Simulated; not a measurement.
# AlF2HS: ladder of methods at one geometry, by script

How do the methods compare on AlF2HS, in result and in cost? Aim: a ladder of methods at one geometry, for AlF2HS, run from a script.

Computed with the Python package of the program. The levels of theory stand in the script.

### Step 1. The system

Bond lengths: F1–Al2 1.813 Å, Al2–F3 1.789 Å, Al2–S4 2.216 Å, S4–H5 1.360 Å. Angles: F1–Al2–F3 118.8°, F1–Al2–S4 122.2°, F3–Al2–S4 119.0°, Al2–S4–H5 95.9°.

No structure file is read: the coordinates are typed or built in the script.

### Step 2. Script

File alf2hs_methods.py:

```python
import dft
from ase import Atoms

atoms = Atoms(["F", "Al", "F", "S", "H"], positions=[
    (0.791, 0.1609, 2.0148),
    (0.236, -0.4247, 0.3908),
    (1.0878, -1.8046, -0.3646),
    (-1.4217, 0.5483, -0.711),
    (-0.6432, 1.4464, -1.3714),
])
mol = dft.Crystal.molecule_from_ase(atoms)

calculation = mol.calculation().basis(gaussian="cc-pVDZ")

methods = ["mp2", "ccsd", "ccsd_t"]
reports = [calculation.correlation(m).run(threads=1).report for m in methods]
print(f"Hartree-Fock reference {reports[0]['reference_energy_ev'] / 27.211386246:.6f} Ha")
best = reports[-1]["free_energy_ev"] - reports[-1]["reference_energy_ev"]
for method, each in zip(methods, reports):
    gained = each["free_energy_ev"] - each["reference_energy_ev"]
    print(f"{method:8s} total {each['free_energy_ev'] / 27.211386246:.6f} Ha  correlation {gained:9.4f} eV  ({100 * gained / best:.1f} % of the last)")
```

### Step 3. The input behind the calls

The engine receives this input (first run):

```yaml
crystal:
  periodic: [false, false, false]
  atoms:
    - { symbol: F, position_ang: [0.791, 0.1609, 2.0148] }
    - { symbol: Al, position_ang: [0.236, -0.4247, 0.3908] }
    - { symbol: F, position_ang: [1.0878, -1.8046, -0.3646] }
    - { symbol: S, position_ang: [-1.4217, 0.5483, -0.711] }
    - { symbol: H, position_ang: [-0.6432, 1.4464, -1.3714] }
basis:
  gaussian:
    orbitals: cc-pVDZ
correlation:
  method: mp2
```

### Step 4. The run

The run is started by

```
$ python alf2hs_methods.py
```

The program printed:

```text
Hartree-Fock reference -839.083918 Ha
mp2      total -839.657759 Ha  correlation  -15.6150 eV  (95.0 % of the last)
ccsd     total -839.676500 Ha  correlation  -16.1250 eV  (98.1 % of the last)
ccsd_t   total -839.688247 Ha  correlation  -16.4446 eV  (100.0 % of the last)
```

Wall time 3.7 s (1 thread of AMD EPYC 9B14 (Zen 4), shared host); peak memory 0.24 GiB.

### Step 5. What changed from run to run

The engine's inputs for the other runs:

Run 2, against run 1:

```diff
@@ -13 +13 @@
-  method: mp2
+  method: ccsd
```

Run 3, against run 1:

```diff
@@ -13 +13 @@
-  method: mp2
+  method: ccsd_t
```

### Step 6. The engine's runs

One row for each of the 3 runs:

```tsv
run	method	energy (eV)	iterations in all	CPU time (s)
1	mp2	-22848.2516	14	0.51
2	ccsd	-22848.7616	21	1.2
3	ccsd_t	-22849.0812	21	1.6
```

Correlation energies (total less mean field):

```tsv
method	correlation (eV)	share of the last	miss against the last (eV)	CPU time (s)
mp2	-15.615	95.0 %	+0.830	0.51
ccsd	-16.125	98.1 %	+0.320	1.2
ccsd_t	-16.445	100.0 %	+0.000	1.6
```

### Step 7. Results

| quantity | value |
| --- | --- |
| runs compared | 3 |
| correlation energy, last run | -16.445 eV |

What this shows: mp2 catches 95 % of the correlation energy of ccsd_t. Reading the output:
- The geometry is a force-field or estimated start, not a minimum of this method, and the basis set is short of its limit. A lower total doesn't mark the better method: functionals have no common bound, and MP2 and coupled cluster aren't variational.
- Inner cores stay frozen, so this is valence correlation.
- For Al to Cl the sets with a tight d function, cc-pV(X+d)Z, are usual.
